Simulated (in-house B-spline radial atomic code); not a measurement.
**Ir²⁹⁺: excited configurations**

Wanted: excitation energies of Ir²⁹⁺ as differences of total energies (ΔSCF).

Method: non-relativistic Hartree-Fock, average of configuration, point nucleus, basis-set limit. Code: in-house B-spline radial atomic code version 1.

### Step 1. What is computed

| Quantity | Value |
| --- | --- |
| element | iridium (Z = 77) |
| charge | +29 |
| electrons | 48 |
| configuration | [Kr] 4d10 4f2 |
| Hamiltonian | non-relativistic |
| nucleus | point |

Outer shells as boxes (Hund's rule):

[Kr] 4d10 4f2
```
[Kr] core
4d [↑↓][↑↓][↑↓][↑↓][↑↓]
4f [↑ ][↑ ][  ][  ][  ][  ][  ]
```

The boxes draw the filling by Hund's rule, which heavy ions in jj coupling don't follow; these runs average over all states of the configuration.

Settings, as recorded:

```ini
Z = 77
electrons = 48.0
configuration = [Kr] 4d10 4f2
hamiltonian = nr
method = hf
spin_polarised = False
```

From the earlier run of the reference: total energy -16401.426907 hartree. Levels, eight at most:

```tsv
orbital	occupation	energy (eV)	<r> (bohr)
2p	6	-12269.7	0.07018
3s	2	-3796.81	0.2083
3p	6	-3570.81	0.1987
3d	10	-3155.91	0.1739
4s	2	-1523.16	0.4345
4p	6	-1422.08	0.4346
4d	10	-1237.43	0.4305
4f	2	-1019.64	0.4073
```

### Step 2. Configuration [Kr] 4d8 4f2 5p1 6f1

Settings, as recorded:

```ini
Z = 77
electrons = 48.0
configuration = [Kr] 4d8 4f2 5p1 6f1
hamiltonian = nr
method = hf
spin_polarised = False
```

The program writes no log. Results of the run, from its result record (rounded, main fields):

```text
status: converged
iterations: 8
energy [hartree]: {"total": -16352.1003785, "kinetic": 16352.1002199, "nuclear": -36978.7470493, "coulomb": 4550.10834661, "exact_exchange": -275.56189579}
orbitals [hartree, bohr; first row names the columns]:
  - ["name", "occ", "eps", "<r>"]
  - ["1s", 2.0, -2606.222, 0.019666]
  - ["2s", 2.0, -471.22751, 0.082894]
  - ["2p", 6.0, -453.45894, 0.070162]
  - ["3s", 2.0, -141.73709, 0.208]
  - ["3p", 6.0, -133.4579, 0.19841]
  - ["3d", 10.0, -118.25087, 0.17383]
  - ["4s", 2.0, -57.500085, 0.43116]
  - ["4p", 6.0, -53.745441, 0.43082]
  - ["4d", 8.0, -47.104695, 0.42509]
  - ["4f", 2.0, -39.125752, 0.39946]
  - ["5p", 1.0, -28.09556, 0.79349]
  - ["6f", 1.0, -14.513499, 1.357]
sum_r [bohr^k]: {"-1": 480.2435, "1": 13.76829, "2": 7.249628}
energy_minus_base [hartree]: 49.3265287
```

It took 0.08 s on 1 thread, shared host.

energy_minus_base is the energy less that of the reference run.

### Step 3. All configurations in order

| net move | configuration | energy above the reference (eV) | largest <r> (bohr) |
| --- | --- | --- | --- |
| 2×4d → 5p, 6f | [Kr] 4d8 4f2 5p1 6f1 | 1342.24 | 1.36 |

The promotion costs 1342.24 eV. Koopmans' estimate of the ionisation threshold is 1019.64 eV; 1 configuration exceeds it by over 2 % and could autoionise. Two partly filled shells share a symmetry and can mix in the average, which may lower the energy, for: 2×4d → 5p, 6f. These are averages over configurations, without correlation, not spectroscopic levels.
